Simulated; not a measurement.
# SiMo6: from a guess to a relaxed structure

Where does this trial cell of SiMo6 go when cell and atoms are let free?

Program: an electronic-structure code. Level of theory: DFT PBE, scalar-relativistic, plane waves, PAW. These are calculated values, not measurements.

### 1 The structure to begin with

It takes space group Pm-3m (No. 221, cubic). The conventional cell has a = 4.855 Å, b = 4.855 Å, c = 4.855 Å, α = 90.00°, β = 90.00°, γ = 90.00°. Around Si (site symmetry m-3m) lie 24 Mo at 3.56 Å. Mo (site symmetry 4mm) has 5 Mo at 1.92 to 2.08 Å as nearest neighbours.

As a file:

```xyz
7
Lattice="4.8551 0.0000 0.0000 0.0000 4.8551 0.0000 0.0000 0.0000 4.8551" Properties=species:S:1:pos:R:3 pbc="T T T"
Si    0.0000    0.0000    0.0000
Mo    0.9589    2.4275    2.4275
Mo    2.4275    0.9589    2.4275
Mo    3.8962    2.4275    2.4275
Mo    2.4275    3.8962    2.4275
Mo    2.4275    2.4275    0.9589
Mo    2.4275    2.4275    3.8962
```

The cell is invented: species swapped into a database cell of LaB6 (Pm-3m, No. 221), with Si on the La sites and Mo on the B sites. The dimensions are guesses.

### 2 A first look at the guess

Contents of input.yaml:

```yaml
crystal:
  lattice:
    - [4.85507704, 0.0, 0.0]
    - [0.0, 4.85507704, 0.0]
    - [0.0, 0.0, 4.85507704]
  atoms:
    - { symbol: Si, position: [0.0, 0.0, 0.0] }
    - { symbol: Mo, position: [0.19750001, 0.5, 0.5] }
    - { symbol: Mo, position: [0.5, 0.19750001, 0.5] }
    - { symbol: Mo, position: [0.80249999, 0.5, 0.5] }
    - { symbol: Mo, position: [0.5, 0.80249999, 0.5] }
    - { symbol: Mo, position: [0.5, 0.5, 0.19750001] }
    - { symbol: Mo, position: [0.5, 0.5, 0.80249999] }
basis:
  ecutwfc: 420
kpoints:
  mp_grid: { grid: [4, 4, 4] }
hamiltonian:
  xc: pbe
scf:
  occupations: { method: gaussian, width: 0.1 }
  lower_state_search: "off"
output:
  forces: true
  stress: true
  eigenvalues: true
```

Started as:

```bash
$ dft run input.yaml --threads 1 --pin off --max-ram 2048MiB --backend cpu --events-out ev --progress --plain --runs-dir out
```

What it wrote (excerpt; [...] marks lines left out):

```text
Warning: RAYON_NUM_THREADS=1 ignored (pool sized by the plan → 1); use --threads N
[...]
Pseudopotentials: kind: paw
Pseudopotential: Si, paw, valence charge 4, recommended cutoff 420 eV (normal), Si.paw
Pseudopotential: Mo, paw, valence charge 14, recommended cutoff 420 eV (normal), Mo.paw
Functional definition: PBE
[...]
Crystal: 7 atoms, lattice volume = 114.443 Å³
Basis set: ecut = 420 eV, 2205 PW (Γ), exchange–correlation on 72×72×72 points (8 copies of the dense FFT grid, shifted against one another)
Bands: 53, of which v1, the nominal top of the filled ones, is band 44 counted from 1 (43 counted from 0)
Symmetry: 48 space group operations
Space group: Pm-3m (ITA 221), of the structure as read, at distance tolerance 4.9e-5 Å
[...]
E sigma→0 (E₀):  -30324.061696 eV
Entropy (-TS):   -0.042574 eV (-6.082 meV/atom)
Fermi energy:    17.634349 eV
[...]
--- Forces (eV/Å), atoms counted from 1 ---
  atom   1  Si    -0.00000000     0.00000000     0.00000000
  atom   2  Mo   -14.32131521     0.00000000     0.00000000
  atom   3  Mo    -0.00000000   -14.32131521     0.00000000
  atom   4  Mo    14.32131521    -0.00000000     0.00000000
  atom   5  Mo     0.00000000    14.32131521     0.00000000
  atom   6  Mo     0.00000000     0.00000000   -14.32131521
  atom   7  Mo     0.00000000     0.00000000    14.32131521
[...]
--- Stress (GPa, compression-positive) ---
      166.701758       0.000000       0.000000
        0.000000     166.701758       0.000000
        0.000000       0.000000     166.701758
  P = ⅓ Tr σ = 166.7018 GPa (1667.018 kbar)
--- Band table (eV; the first three rows and the last of 10) ---
[...]
```

Wall time 1.9 s (1 thread of AMD EPYC 9R45 (Zen 5), shared host); peak memory 0.42 GiB.

From the probe: pressure 166.7 GPa, largest force 14.32 eV/Å, gap on this mesh none (metal). A guess like this is first relaxed loosely on the coarse mesh.

(Continued in part 2 of 3.)
